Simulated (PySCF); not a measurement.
# One shape, several levels: C2H5Ga (SMILES C=[CH][GaH2])

Aim: a comparison of 3 runs (MP2/ccECP-cc-pVDZ, MP2/ccECP-aug-cc-pVDZ, MP2/ccECP-cc-pVTZ) of C2H5Ga. Input form: a Python script.

Program for the calculation: PySCF 2.14.0.

### 1 Starting point

C2H5Ga has 8 atoms, charge 0, and is taken as a singlet. SMILES: `C=[CH][GaH2]`. Geometry: a GFN2-xTB relaxation, a rough one for these elements and not checked as a minimum.

Bond lengths: C1–C2 1.330 Å, C2–Ga3 2.007 Å, C1–H4 1.087 Å, C1–H5 1.082 Å, C2–H6 1.089 Å, Ga3–H7 1.580 Å, Ga3–H8 1.584 Å. Angles: C1–C2–Ga3 116.3°, C1–C2–H6 119.4°, Ga3–C2–H6 124.3°, C2–C1–H4 120.3°, C2–C1–H5 124.0°, C2–Ga3–H7 117.3°, C2–Ga3–H8 125.8°, H4–C1–H5 115.7°, H7–Ga3–H8 116.8°.

### 2 The energy at MP2/ccECP-cc-pVDZ (core potential) (run 1)

input.py

```python
from pyscf import gto, mp

system = gto.Mole()
system.atom = [
    ('C', (-0.552660, 1.050920, -0.717830)),
    ('C', (-0.480330, 0.408340, 0.444110)),
    ('Ga', (0.736500, -1.187220, 0.503320)),
    ('H', (0.027920, 0.709280, -1.570870)),
    ('H', (-1.169900, 1.922910, -0.889380)),
    ('H', (-1.068340, 0.764050, 1.289080)),
    ('H', (1.526590, -1.546900, -0.817020)),
    ('H', (0.980220, -2.121360, 1.758570)),
]
system.ecp = {'C': 'ccecp', 'Ga': 'ccecp', 'H': 'ccecp'}
system.verbose = 3
system.basis = 'ccecp-cc-pvdz'
system.max_memory = 1860
system.build()

mf = system.RHF()
mf.conv_tol = 1e-10
mf.kernel()
if not mf.converged:
    mf = mf.newton().run(mf.mo_coeff, mf.mo_occ)

pt = mp.MP2(mf).run()
e_tot = pt.e_tot
print('E(%s) = %.9f' % ('MP2', e_tot))
```

The run is started by

```
$ OMP_NUM_THREADS=1 python input.py
```

Log:

```text
converged SCF energy = -15.8807531532363
E(RMP2) = -16.2058371421066  E_corr = -0.325083988870348
E(SCS-RMP2) = -16.2138649202321  E_corr = -0.333111766995832
E(MP2) = -16.205837142
```

It took 4.5 s on 1 thread of Intel Xeon Platinum 8175M at 2.50GHz (Skylake/Cascade Lake), shared host; peak memory 0.14 GiB.

### 3 A single-point energy at MP2/ccECP-aug-cc-pVDZ (core potential) (run 2)

input.py

```python
# C=[CH][GaH2]
from pyscf import gto, mp

mol = gto.M(
    atom='''
C   -0.552660   1.050920  -0.717830
C   -0.480330   0.408340   0.444110
Ga   0.736500  -1.187220   0.503320
H    0.027920   0.709280  -1.570870
H   -1.169900   1.922910  -0.889380
H   -1.068340   0.764050   1.289080
H    1.526590  -1.546900  -0.817020
H    0.980220  -2.121360   1.758570
''',
    basis='ccecp-aug-cc-pvdz',
    max_memory=1860,
    spin=0,
    ecp={'C': 'ccecp', 'Ga': 'ccecp', 'H': 'ccecp'},
    verbose=3,
)

hf = mol.RHF()
hf.conv_tol = 1e-10
hf.kernel()
if not hf.converged:
    hf = hf.newton().run(hf.mo_coeff, hf.mo_occ)

pt = mp.MP2(hf).run()
etot = pt.e_tot
print('Final energy', etot)
```

The run is started by

```
$ OMP_NUM_THREADS=1 python input.py
```

Log:

```text
converged SCF energy = -15.8928209865863
E(RMP2) = -16.2354242114928  E_corr = -0.342603224906469
E(SCS-RMP2) = -16.243838244883  E_corr = -0.351017258296649
Final energy -16.235424211492784
```

Run time: 9 s. Hardware: 1 thread of Intel Xeon Platinum 8175M at 2.50GHz (Skylake/Cascade Lake), shared host; peak memory 0.31 GiB.

### 4 The energy at MP2/ccECP-cc-pVTZ (core potential) (run 3)

job.py

```python
# C=[CH][GaH2]
from pyscf import gto, scf, mp

mol = gto.M(
    atom='''
C       -0.552660       1.050920      -0.717830
C       -0.480330       0.408340       0.444110
Ga       0.736500      -1.187220       0.503320
H        0.027920       0.709280      -1.570870
H       -1.169900       1.922910      -0.889380
H       -1.068340       0.764050       1.289080
H        1.526590      -1.546900      -0.817020
H        0.980220      -2.121360       1.758570
''',
    spin=0,
    max_memory=1860,
    basis='ccecp-cc-pvtz',
    verbose=3,
    ecp='ccecp',
)

hf = scf.RHF(mol)
hf.conv_tol = 1e-10
hf.kernel()
if not hf.converged:
    hf = hf.newton().run(hf.mo_coeff, hf.mo_occ)

pt = mp.MP2(hf).run()
energy = pt.e_tot
print('Final energy', energy)
```

The run is started by

```
$ OMP_NUM_THREADS=1 python job.py
```

Log:

```text
converged SCF energy = -15.9040036469732
E(RMP2) = -16.3121909268426  E_corr = -0.408187279869406
E(SCS-RMP2) = -16.3250918826651  E_corr = -0.421088235691966
Final energy -16.31219092684257
```

It took 18 s on 1 thread of Intel Xeon Platinum 8175M at 2.50GHz (Skylake/Cascade Lake), shared host; peak memory 0.81 GiB.

### 5 Overview of the runs

| run | level | energy (Eh) | dipole moment (D) of the reference | HOMO energy (eV) | LUMO energy (eV) | wall time |
| --- | --- | --- | --- | --- | --- | --- |
| 1 | MP2/ccECP-cc-pVDZ (core potential) | -16.205837 | 0.71 | -10.31 | 1.22 | 4.5 s |
| 2 | MP2/ccECP-aug-cc-pVDZ (core potential) | -16.235424 | 0.80 | -10.37 | 0.78 | 9 s |
| 3 | MP2/ccECP-cc-pVTZ (core potential) | -16.312191 | 0.80 | -10.40 | 0.96 | 18 s |

### 6 Summary of results

| quantity | value |
| --- | --- |
| run 3: total energy | -16.31219 Eh |
| run 3: dipole moment (Hartree–Fock density) | 0.80 D |
| run 3: HOMO energy (Hartree–Fock orbitals) | -10.40 eV |
| run 3: LUMO energy (Hartree–Fock orbitals) | 0.96 eV |
| run 3: HOMO–LUMO gap (Hartree–Fock orbitals) | 11.36 eV |
| run 3: correlation energy | -408.2 mEh |

**Reading.** Over the runs the total energy spans 2.894 eV. All runs together took 32 s, the longest 18 s.
